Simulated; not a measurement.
# Tl2CdAgC6N6: from a guess to a relaxed structure, part 2 of 3

Where does this trial cell of Tl2CdAgC6N6 go when cell and atoms are let free?

DFT PBE, scalar-relativistic, plane waves, PAW. The steps go on from the part before.

### Step 4. Coarse relaxation

Input file input.yaml:

```yaml
crystal:
  lattice:
    - [0.0, 5.2895, 5.2895]
    - [5.2895, 0.0, 5.2895]
    - [5.2895, 5.2895, 0.0]
  atoms:
    - { symbol: Tl, position: [0.25, 0.25, 0.25] }
    - { symbol: Tl, position: [0.75, 0.75, 0.75] }
    - { symbol: Cd, position: [0.5, 0.5, 0.5] }
    - { symbol: Ag, position: [0.0, 0.0, 0.0], spin: 1.0 }
    - { symbol: C, position: [0.80886662, 0.19113338, 0.19113338] }
    - { symbol: C, position: [0.19113338, 0.80886662, 0.19113338] }
    - { symbol: C, position: [0.19113338, 0.19113338, 0.80886662] }
    - { symbol: C, position: [0.19113338, 0.80886662, 0.80886662] }
    - { symbol: C, position: [0.80886662, 0.19113338, 0.80886662] }
    - { symbol: C, position: [0.80886662, 0.80886662, 0.19113338] }
    - { symbol: "N", position: [0.69827016, 0.30172984, 0.30172984] }
    - { symbol: "N", position: [0.30172984, 0.69827016, 0.30172984] }
    - { symbol: "N", position: [0.30172984, 0.30172984, 0.69827016] }
    - { symbol: "N", position: [0.30172984, 0.69827016, 0.69827016] }
    - { symbol: "N", position: [0.69827016, 0.30172984, 0.69827016] }
    - { symbol: "N", position: [0.69827016, 0.69827016, 0.30172984] }
basis:
  ecutwfc: 420
kpoints:
  mp_grid: { grid: [4, 4, 4] }
hamiltonian:
  xc: pbe
scf:
  occupations: { method: gaussian, width: 0.1 }
  lower_state_search: "off"
output:
  forces: true
  stress: true
  eigenvalues: true
  populations: true
magnetization:
  spin_polarized: true
relax:
  adjacent_minimum: "off"
  f_tol: 0.04
  max_steps: 70
  cell: { stress_tol: 0.4 }
```

Started as:

```console
dft run input.yaml --threads 1 --pin off --max-ram 2560MiB --backend cpu --events-out ev --progress --plain --runs-dir out
```

Standard output:

```text
Warning: RAYON_NUM_THREADS=1 ignored (pool sized by the plan → 1); use --threads N
Engine: dft, x86_64-unknown-linux-gnu
Pseudopotentials: kind: paw
Pseudopotential: Tl, paw, valence charge 13, recommended cutoff 420 eV (normal), Tl.paw
Pseudopotential: Cd, paw, valence charge 20, recommended cutoff 420 eV (normal), Cd.paw
Pseudopotential: Ag, paw, valence charge 19, recommended cutoff 420 eV (normal), Ag.paw
Pseudopotential: C, paw, valence charge 4, recommended cutoff 420 eV (normal), C.paw
Pseudopotential: N, paw, valence charge 5, recommended cutoff 420 eV (normal), N.paw
Functional definition: PBE
  parameter kappa = 0.804
  parameter beta = 0.06672455060314922
  exchange = pbe_x(kappa = kappa, mu = beta*pi^2/3)
  correlation = pbe_c(beta = beta)
Crystal: 16 atoms, lattice volume = 295.988 Å³
Basis set: ecut = 420 eV, 5817 PW (Γ), exchange–correlation on 108×108×108 points (8 copies of the dense FFT grid, shifted against one another)
Bands: 76, of which v1, the nominal top of the filled ones, is band 60 counted from 1 (59 counted from 0)
Symmetry: 48 space group operations
Space group: Fm-3m (ITA 225), of the structure as read, at distance tolerance 6.7e-5 Å
Magnetic group: BNS 225.116 (UNI 1618), of the structure as read, at distance tolerance 6.7e-5 Å
k-points: 8 of 64
Non-local potential: Tl, projectors of the file, l = 0: 2, l = 1: 2, l = 2: 2, l = 3: 1
Non-local potential: Cd, projectors of the file, l = 0: 3, l = 1: 2, l = 2: 2, l = 3: 1
Non-local potential: Ag, projectors of the file, l = 0: 3, l = 1: 2, l = 2: 2, l = 3: 1
Non-local potential: C, projectors of the file, l = 0: 2, l = 1: 2, l = 2: 1
Non-local potential: N, projectors of the file, l = 0: 2, l = 1: 2, l = 2: 1
PAW form: soft (Blöchl's): semilocal exchange-correlation on the pseudo side does not see the compensation charge
PAW one-centre angular grid: Tl, 590 points (default); XC on 64 Gauss nodes
PAW one-centre angular grid: Cd, 590 points (default); XC on 64 Gauss nodes
PAW one-centre angular grid: Ag, 590 points (default); XC on 64 Gauss nodes
PAW one-centre angular grid: C, 110 points (default); XC on 64 Gauss nodes
PAW one-centre angular grid: N, 110 points (default); XC on 64 Gauss nodes
Starting moments: Σ|m| = 1 μB on 1 of 16 sites
Initial wavefunctions: pseudopotential atomic-orbital guess
Functional: x = pbe(κ = 0.804, μ = 0.2195149727645171), c = pbe(β = 0.06672455060314922)
SCF iter   1: F=—  HF=-42535.732251 eV  |F-HF|=—  |Δ(HF+E_count)|=         —  Δρ=4.82e-2 (↑4.82e-2 ↓4.26e-2)  dr2=1.93e1  dr2_m=1.86e-1  M=0.999 μB ∫|m|=1.029 μB  β_m=0.30  ethr=3.10e-3  ⟨swp⟩=6.0  Hψ=4845  notcnv=0
preconditioner: auto → Kerker (q_TF=auto, 2.344 Å⁻¹)  [metal: Δε(μ)=0.032 eV  Ē_g=12.182 eV  σ=0.100 eV  W_gap=0.18  n_scr=58 (ndim 8)  ℏωp=21.9 eV  f_vac=0.051  D(μ)=7.45/eV (n_scr^D=58)]
spin=Collinear: Kerker preconditioning applied to the charge; magnetization (m = ρ↑ − ρ↓) channel mixes plain (no charge-response kernel on spin).
SCF iter   2: F=—  HF=-42532.271930 eV  |F-HF|=—  |Δ(HF+E_count)|=    3.46e0  Δρ=3.29e-2 (↑3.29e-2 ↓2.93e-2)  dr2=9.26e0  dr2_m=1.25e-1  M=0.998 μB ∫|m|=1.042 μB  β_m=0.30  ethr=3.10e-3  ⟨swp⟩=2.0  Hψ=2029  notcnv=0  defer=148
SCF iter   3: F=—  HF=-42529.110111 eV  |F-HF|=—  |Δ(HF+E_count)|=    3.16e0  Δρ=1.07e-2 (↑8.10e-3 ↓1.07e-2)  dr2=7.80e-1  dr2_m=9.72e-2  M=0.968 μB ∫|m|=1.054 μB  β_m=0.30  ethr=3.10e-3  ⟨swp⟩=3.0  Hψ=2268  notcnv=0  defer=148
SCF iter   4: F=—  HF=-42529.016002 eV  |F-HF|=—  |Δ(HF+E_count)|=   9.41e-2  Δρ=5.99e-3 (↑5.56e-3 ↓5.99e-3)  dr2=2.16e-1  dr2_m=4.54e-2  M=0.965 μB ∫|m|=1.121 μB  β_m=0.30  ethr=6.55e-4  ⟨swp⟩=2.6  Hψ=1964  notcnv=0  defer=158
SCF iter   5: F=—  HF=-42529.030367 eV  |F-HF|=—  |Δ(HF+E_count)|=   1.44e-2  Δρ=3.61e-3 (↑3.61e-3 ↓3.34e-3)  dr2=7.61e-2  dr2_m=2.30e-2  M=0.972 μB ∫|m|=1.155 μB  β_m=0.30  ethr=1.82e-4  ⟨swp⟩=1.8  Hψ=1668  notcnv=0  defer=158
SCF iter   6: F=—  HF=-42529.045853 eV  |F-HF|=—  |Δ(HF+E_count)|=   1.55e-2  Δρ=2.66e-3 (↑2.66e-3 ↓2.46e-3)  dr2=2.46e-2  dr2_m=1.23e-2  M=0.976 μB ∫|m|=1.185 μB  β_m=0.30  ethr=6.40e-5  ⟨swp⟩=2.2  Hψ=1903  notcnv=0  defer=158
SCF iter   7: F=—  HF=-42529.057046 eV  |F-HF|=—  |Δ(HF+E_count)|=   1.12e-2  Δρ=1.77e-3 (↑1.77e-3 ↓1.67e-3)  dr2=6.88e-3  dr2_m=6.60e-3  M=0.980 μB ∫|m|=1.209 μB  β_m=0.30  ethr=2.06e-5  ⟨swp⟩=2.0  Hψ=1976  notcnv=0  defer=158
Mixer restart at iter 7: flushing history
spin-set hold released at iteration 7 (site moments contracting): the magnetisation degrees of freedom join the quasi-Newton model from the next iteration; the mixer history was flushed
SCF iter   8: F=—  HF=-42529.059794 eV  |F-HF|=—  |Δ(HF+E_count)|=   2.75e-3  Δρ=1.33e-3 (↑1.33e-3 ↓1.20e-3)  dr2=4.40e-3  dr2_m=3.58e-3  M=0.983 μB ∫|m|=1.232 μB  β_m=0.65  ethr=5.78e-6  ⟨swp⟩=1.0  Hψ=1144  notcnv=0  defer=158
SCF iter   9: F=—  HF=-42529.065508 eV  |F-HF|=—  |Δ(HF+E_count)|=   5.71e-3  Δρ=2.89e-4 (↑2.89e-4 ↓2.58e-4)  dr2=1.22e-3  dr2_m=1.06e-4  M=0.992 μB ∫|m|=1.305 μB  β_m=0.76  ethr=3.70e-6  ⟨swp⟩=2.0  Hψ=1620  notcnv=0  defer=158
SCF iter  10: F=—  HF=-42529.066129 eV  |F-HF|=—  |Δ(HF+E_count)|=   6.21e-4  Δρ=2.44e-4 (↑1.22e-4 ↓2.44e-4)  dr2=4.50e-4  dr2_m=4.94e-5  M=0.993 μB ∫|m|=1.328 μB  β_m=0.88  ethr=1.03e-6  ⟨swp⟩=2.0  Hψ=1609  notcnv=0  defer=158
SCF iter  11: F=—  HF=-42529.066455 eV  |F-HF|=—  |Δ(HF+E_count)|=   3.26e-4  Δρ=1.08e-4 (↑1.08e-4 ↓1.00e-4)  dr2=2.07e-4  dr2_m=7.38e-7  M=0.995 μB ∫|m|=1.344 μB  β_m=0.77  ethr=3.78e-7  ⟨swp⟩=2.0  Hψ=1929  notcnv=0  defer=158
SCF iter  12: F=—  HF=-42529.066472 eV  |F-HF|=—  |Δ(HF+E_count)|=   1.73e-5  Δρ=4.19e-5 (↑4.19e-5 ↓3.34e-5)  dr2=2.14e-5  dr2_m=1.86e-6  M=0.995 μB ∫|m|=1.349 μB  β_m=0.82  ethr=1.74e-7  ⟨swp⟩=2.0  Hψ=1733  notcnv=0  defer=158
SCF iter  13: F=—  HF=-42529.066310 eV  |F-HF|=—  |Δ(HF+E_count)|=   1.62e-4  Δρ=2.48e-5 (↑1.59e-5 ↓2.48e-5)  dr2=2.57e-6  dr2_m=8.55e-7  M=0.995 μB ∫|m|=1.348 μB  β_m=0.91  ethr=1.80e-8  ⟨swp⟩=2.0  Hψ=1705  notcnv=0  defer=158
SCF iter  14: F=—  HF=-42529.066311 eV  |F-HF|=—  |Δ(HF+E_count)|=   9.21e-7  Δρ=9.51e-6 (↑9.51e-6 ↓6.92e-6)  dr2=6.99e-7  dr2_m=8.77e-8  M=0.994 μB ∫|m|=1.346 μB  β_m=0.88  ethr=2.16e-9  ⟨swp⟩=2.0  Hψ=2012  notcnv=0  defer=158
iter 15 did not close the SCF: its close was put off for a magnetic moment that had not settled (scf_convergence_deferred on its scf_iter line)
SCF iter  15: F=-42529.066311 eV  HF=-42529.066311 eV  |F-HF|=3.24e-9  |Δ(HF+E_count)|=   4.91e-8  Δρ=2.50e-6 (↑2.50e-6 ↓1.73e-6)  dr2=5.28e-8  dr2_m=7.61e-9  M=0.994 μB ∫|m|=1.346 μB  β_m=0.94  ethr=8.40e-11  ⟨swp⟩=9.7  Hψ=6510  notcnv=0
SCF iter  16: F=-42529.066311 eV  HF=-42529.066311 eV  |F-HF|=1.78e-9  |Δ(HF+E_count)|=   1.61e-8  Δρ=8.26e-7 (↑4.89e-7 ↓8.26e-7)  dr2=1.04e-8  dr2_m=4.80e-10  M=0.994 μB ∫|m|=1.346 μB  ethr=4.44e-11  ⟨swp⟩=2.0  Hψ=3470  notcnv=0
SCF 1 converged in 16 iterations: F = -42529.066311 eV  dr2 = 1.04e-8
relax step   1: F+E_penalty+E_count = -42529.06631089 eV  Δ(F+E_penalty+E_count) = +0.000e0 eV  max|allowed force component| = 3.244e0 eV/Å  Δτ_max = 0.0000 Å  P = +15.068 GPa  Ω = 295.988 Å³  (16 SCF iters, dr2 threshold 1.00e-7 eV, accepted)
[... from here on, the SCF cycles and remarks between the steps are left out ...]
relax step   2: F+E_penalty+E_count = -42532.29926732 eV  Δ(F+E_penalty+E_count) = -3.233e0 eV  max|allowed force component| = 2.915e-1 eV/Å  Δτ_max = 0.0363 Å  P = +5.608 GPa  Ω = 341.431 Å³  energy of the carried Pulay correction = -8.139e-2 eV  (11 SCF iters, dr2 threshold 1.60e-6 eV, accepted)
relax step   3: F+E_penalty+E_count = -42532.85447663 eV  Δ(F+E_penalty+E_count) = -5.552e-1 eV  max|allowed force component| = 1.632e-1 eV/Å  Δτ_max = 0.0289 Å  P = +1.294 GPa  Ω = 367.924 Å³  energy of the carried Pulay correction = -1.237e-1 eV  (10 SCF iters, dr2 threshold 1.60e-6 eV, accepted)
relax step   4: F+E_penalty+E_count = -42532.88885082 eV  Δ(F+E_penalty+E_count) = -3.437e-2 eV  max|allowed force component| = 1.966e-2 eV/Å  Δτ_max = 0.0113 Å  P = +0.156 GPa  Ω = 377.330 Å³  energy of the carried Pulay correction = -1.380e-1 eV  (8 SCF iters, dr2 threshold 1.60e-6 eV, accepted)
relax step   5: F+E_penalty+E_count = -42533.31463662 eV  Δ(F+E_penalty+E_count) = -4.258e-1 eV  max|allowed force component| = 4.165e-2 eV/Å  Δτ_max = 0.0000 Å  P = +1.456 GPa  Ω = 377.330 Å³  stress off target by 1.46e0 GPa  SCF on the basis re-selected at this cell (its energy is not comparable with the rows above)  (8 SCF iters)
relax step   6: F+E_penalty+E_count = -42533.36339335 eV  Δ(F+E_penalty+E_count) = -4.876e-2 eV  max|allowed force component| = 1.422e-2 eV/Å  Δτ_max = 0.0085 Å  P = +0.402 GPa  Ω = 389.094 Å³  energy of the carried Pulay correction = -1.976e-2 eV  (9 SCF iters, dr2 threshold 1.60e-6 eV, accepted)
relax step   7: F+E_penalty+E_count = -42533.35733933 eV  Δ(F+E_penalty+E_count) = +6.054e-3 eV  max|allowed force component| = 2.374e-2 eV/Å  Δτ_max = 0.0031 Å  P = -0.068 GPa  Ω = 395.312 Å³  energy of the carried Pulay correction = -3.207e-2 eV  (9 SCF iters, dr2 threshold 4.05e-7 eV, accepted)
relax step   8: F+E_penalty+E_count = -42533.38929554 eV  Δ(F+E_penalty+E_count) = -3.196e-2 eV  max|allowed force component| = 2.191e-2 eV/Å  Δτ_max = 0.0000 Å  P = -0.064 GPa  Ω = 395.312 Å³  stress off target by 6.37e-2 GPa  SCF on the basis re-selected at this cell (its energy is not comparable with the rows above)  (6 SCF iters)
basis re-selected at this cell: Δ(F+E_penalty+E_count) = -3.196e-2 eV, ΔP = +0.004 GPa vs the last step (what re-selecting the basis moved, of the pressure what is left beyond the Pulay correction that the steps carried, after the strain that the cell walked since its last selection, with what the two solves' SCF thresholds leave and, on support functions, any second-order correction that the steps lacked; it is no measure of the basis error at this ecutwfc). This SCF's stress stands 6.37e-2 GPa from its target on what of the cell is left free (relax.cell.stress_tol is 4.00e-1 GPa) and its largest allowed force component is 2.19e-2 eV/Å (relax.f_tol is 4.00e-2 eV/Å): within both
SCF converged after 6 iterations
Magnetization: 0.9998 μB (59.9999 up, 59.0001 down)
Absolute magnetization: 1.1498 μB (∫|ρ↑−ρ↓|, with the PAW one-centre terms)
Spin contamination: 0.0027 ħ² per cell (⟨S²⟩ above its minimum at these occupations)
Per-site moments (μB) at R_I (Å): [(-0.0011352723328235377, 1.7159314801581191), (-0.0011352723328234868, 1.7159314801581194), (0.005836876527514471, 0.9614943567388592), (0.41403685749998315, 0.9580253262585977), (0.029617953719523554, 0.48333412729268815), (0.02961795371952357, 0.48333412729268815), (0.02961795371952357, 0.48333412729268815), (0.02961795371952299, 0.4833341272926863), (0.029617953719523308, 0.48333412729268777), (0.02961795371952341, 0.48333412729268777), (0.0038077666688933367, 0.48333412729268815), (0.0038077666688933467, 0.48333412729268815), (0.003807766668893341, 0.48333412729268815), (0.003807766668893328, 0.4833341272926863), (0.003807766668893312, 0.48333412729268777), (0.0038077666688933294, 0.48333412729268777)]
Free energy (F): -42533.389296 eV
Harris-Foulkes:  -42533.389296 eV  (|F-HF|=1.50e-8)
Internal energy: -42533.354372 eV  (E = F + TS)
E sigma→0 (E₀):  -42533.371834 eV
Entropy (-TS):   -0.034924 eV (-2.183 meV/atom)
Fermi energy:    2.727364 eV
--- Per-component energies (eV) ---
  E_band       = -1585.934109
  E_kinetic    = 2960.528979
  E_local      = -15635.189744  (includes V_loc(G=0)·N_el)
  E_nonlocal   = 1208.021355
  E_hartree    = 6521.643707
  E_xc         = -1447.512624
  E_vxc        = -1520.314210  (∫ρ·V_xc dr)
  E_paw        = -29667.088992  (= ΣΔE_a)
  E_vpaw       = -1642.273164  (= ΣTr[D̂ρ^β])
  E_aug_tail   = 0.001007  (compensation charges beyond the density's cutoff)
  E_ewald      = -6473.758060
  E_smearing   = -0.034924  (= −TS)
  E_closure    = -0.000000  (closes the sum)
  Σ components = -42533.389296   (vs F -42533.389296, Δ=0.00e0)
--- Forces (eV/Å), atoms counted from 1 ---
  atom   1  Tl     0.00000000     0.00000000    -0.00000000
  atom   2  Tl    -0.00000000     0.00000000     0.00000000
  atom   3  Cd     0.00000000    -0.00000000     0.00000000
  atom   4  Ag    -0.00000000     0.00000000     0.00000000
  atom   5  C     -0.00592680     0.00000000     0.00000000
  atom   6  C      0.00000000    -0.00592680     0.00000000
  atom   7  C      0.00000000    -0.00000000    -0.00592680
  atom   8  C      0.00592680    -0.00000000    -0.00000000
  atom   9  C     -0.00000000     0.00592680    -0.00000000
  atom  10  C     -0.00000000     0.00000000     0.00592680
  atom  11  N      0.02190679     0.00000000     0.00000000
  atom  12  N      0.00000000     0.02190679     0.00000000
  atom  13  N      0.00000000    -0.00000000     0.02190679
  atom  14  N     -0.02190679    -0.00000000    -0.00000000
  atom  15  N     -0.00000000    -0.02190679    -0.00000000
  atom  16  N     -0.00000000     0.00000000    -0.02190679
  max |Σ_I F_I| component: 2.43e-17 eV/Å
--- Stress (GPa, compression-positive) ---
       -0.063717       0.000000       0.000000
        0.000000      -0.063717       0.000000
        0.000000       0.000000      -0.063717
  P = ⅓ Tr σ = -0.0637 GPa (-0.637 kbar)
--- Band table (eV; the first three rows and the last of 16) ---
  k-point 0 ↑: bands = ["-98.6699", "-89.1053", "-59.7678", "-59.7678", "-59.7678", "-52.5637", "-52.5637", "-52.5637", "-15.1133", "-15.0184", "-15.0184", "-15.0184", "-14.9964", "-14.9964", "-10.0931", "-10.0931", "-10.0903", "-10.0903", "-10.0886", "-10.0886", "-10.0886", "-10.0882", "-10.0882", "-10.0882", "-5.7957", "-5.7957", "-5.4233", "-4.7663", "-4.7663", "-4.7663", "-3.9588", "-3.9588", "-3.9588", "-3.8889", "-3.6776", "-3.4330", "-3.4330", "-3.0133", "-1.9741", "-1.9741", "-1.9741", "-1.3270", "-1.3270", "-1.3270", "-1.1134", "-1.1134", "-1.1134", "-0.9959", "-0.9959", "-0.9242", "-0.9242", "-0.9242", "-0.8236", "-0.8236", "-0.8236", "-0.7770", "-0.7770", "-0.7770", "2.4829", "2.4829", "4.3577", "4.3577", "4.3577", "4.7402", "4.7402", "4.7402", "6.3085", "6.3085", "6.3085", "6.4805", "6.4805", "6.4805", "7.3456", "7.3456", "7.3456", "7.4589"]
[... 3 lines left out ...]
--- Relaxed structure (6 steps of the walk, 6 accepted, 2 SCFs on fresh bases) ---
  F+E_penalty+E_count = -42533.38929554 eV   max|allowed force component| = 2.191e-2 eV/Å   (the final SCF, on the basis selected at the relaxed cell)
  cell:  # Å, volume = 395.3122 Å³
    - [-2.1018409631596788e-34, 5.825100146157928, 5.825100146157928]
    - [5.825100146157928, -1.2738430123214475e-35, 5.825100146157928]
    - [5.825100146157928, 5.825100146157928, -3.776944519383856e-33]
  atoms:
    - { symbol: Tl, position: [0.24999999999999997, 0.24999999999999997, 0.24999999999999997] }
    - { symbol: Tl, position: [0.7499999999999999, 0.7499999999999999, 0.7499999999999999] }
    - { symbol: Cd, position: [0.49999999999999994, 0.49999999999999994, 0.49999999999999994] }
    - { symbol: Ag, position: [-1.178592020378427e-19, 1.8447527275488609e-19, 1.4091861113219472e-20] }
    - { symbol: C, position: [0.800648436838753, 0.19935156316124697, 0.19935156316124697] }
    - { symbol: C, position: [0.19935156316124697, 0.800648436838753, 0.19935156316124697] }
    - { symbol: C, position: [0.19935156316124697, 0.19935156316124697, 0.800648436838753] }
    - { symbol: C, position: [0.19935156316124736, 0.8006484368387525, 0.8006484368387525] }
    - { symbol: C, position: [0.8006484368387529, 0.19935156316124703, 0.8006484368387528] }
    - { symbol: C, position: [0.8006484368387529, 0.8006484368387529, 0.19935156316124703] }
    - { symbol: N, position: [0.7000734194942051, 0.29992658050579474, 0.29992658050579474] }
    - { symbol: N, position: [0.29992658050579474, 0.7000734194942051, 0.29992658050579474] }
    - { symbol: N, position: [0.29992658050579474, 0.29992658050579474, 0.7000734194942051] }
    - { symbol: N, position: [0.2999265805057947, 0.7000734194942052, 0.7000734194942051] }
    - { symbol: N, position: [0.7000734194942052, 0.2999265805057947, 0.7000734194942051] }
    - { symbol: N, position: [0.7000734194942052, 0.7000734194942052, 0.2999265805057947] }
--- Löwdin populations: 16 sites ---
  site symbol       q [e]    m [muB]
     0     Tl     12.2477    -0.0022
     1     Tl     12.2477    -0.0022
     2     Cd     18.5229     0.0035
     3     Ag     18.0170     0.3503
     4      C      4.1732     0.1093
     5      C      4.1732     0.1093
     6      C      4.1732     0.1093
     7      C      4.1732     0.1093
     8      C      4.1732     0.1093
     9      C      4.1732     0.1093
    10      N      5.3570    -0.0057
    11      N      5.3570    -0.0057
    12      N      5.3570    -0.0057
    13      N      5.3570    -0.0057
    14      N      5.3570    -0.0057
    15      N      5.3570    -0.0057
  spilling = 0.006580 (of n_electrons = 119.000000)
```

It took 81 s on 1 thread of AMD EPYC 9R45 (Zen 5), shared host; peak memory 1 GiB.

The steps of the relaxation:

```
step  E - E(step 1) (eV/cell)  largest force component (eV/Å)  pressure (GPa)  volume (Å³)
   1                   0.0000                          3.2437           15.07       295.99
   2                  -3.2330                          0.2915            5.61       341.43
   3                  -3.7882                          0.1632            1.29       367.92
   4                  -3.8225                          0.0197            0.16       377.33
   5                  -4.2483                          0.0417            1.46       377.33
   6                  -4.2971                          0.0142            0.40       389.09
   7                  -4.2910                          0.0237           -0.07       395.31
   8                  -4.3230                          0.0219           -0.06       395.31
```

Step 1 is the start. Steps 5, 8 each repeat the geometry before them on a plane-wave basis chosen anew, so the energy can jump there without any move. The walk judges its steps with a correction for the finite basis (Pulay term) that this column leaves out, so accepted steps can climb here and lower ones be refused.

|  | before | after | change |
| --- | --- | --- | --- |
| a (Å) | 7.480 | 8.238 | +10.1 % |
| b (Å) | 7.480 | 8.238 | +10.1 % |
| c (Å) | 7.480 | 8.238 | +10.1 % |
| volume (Å³/atom) | 18.50 | 24.71 | +33.6 % |
| shortest distance (Å) | 1.170 | 1.172 | +0.1 % |
| space group (0.01 Å) | Fm-3m | Fm-3m | same |

The run keeps the 48 symmetry operations of the start, so it could not have lowered the symmetry.

Per atom:

```tsv
atom	moment in the atom's sphere (μB)	Löwdin electrons
Tl1	0.00	12.25
Tl2	0.00	12.25
Cd3	0.01	18.52
Ag4	0.41	18.02
C5	0.03	4.17
C6	0.03	4.17
C7	0.03	4.17
C8	0.03	4.17
C9	0.03	4.17
C10	0.03	4.17
N11	0.00	5.36
N12	0.00	5.36
N13	0.00	5.36
N14	0.00	5.36
N15	0.00	5.36
N16	0.00	5.36
```

The Löwdin counts miss 0.78 of the 119 electrons, which the atomic orbitals do not span, so they are no charges.

(Continued in part 3 of 3.)
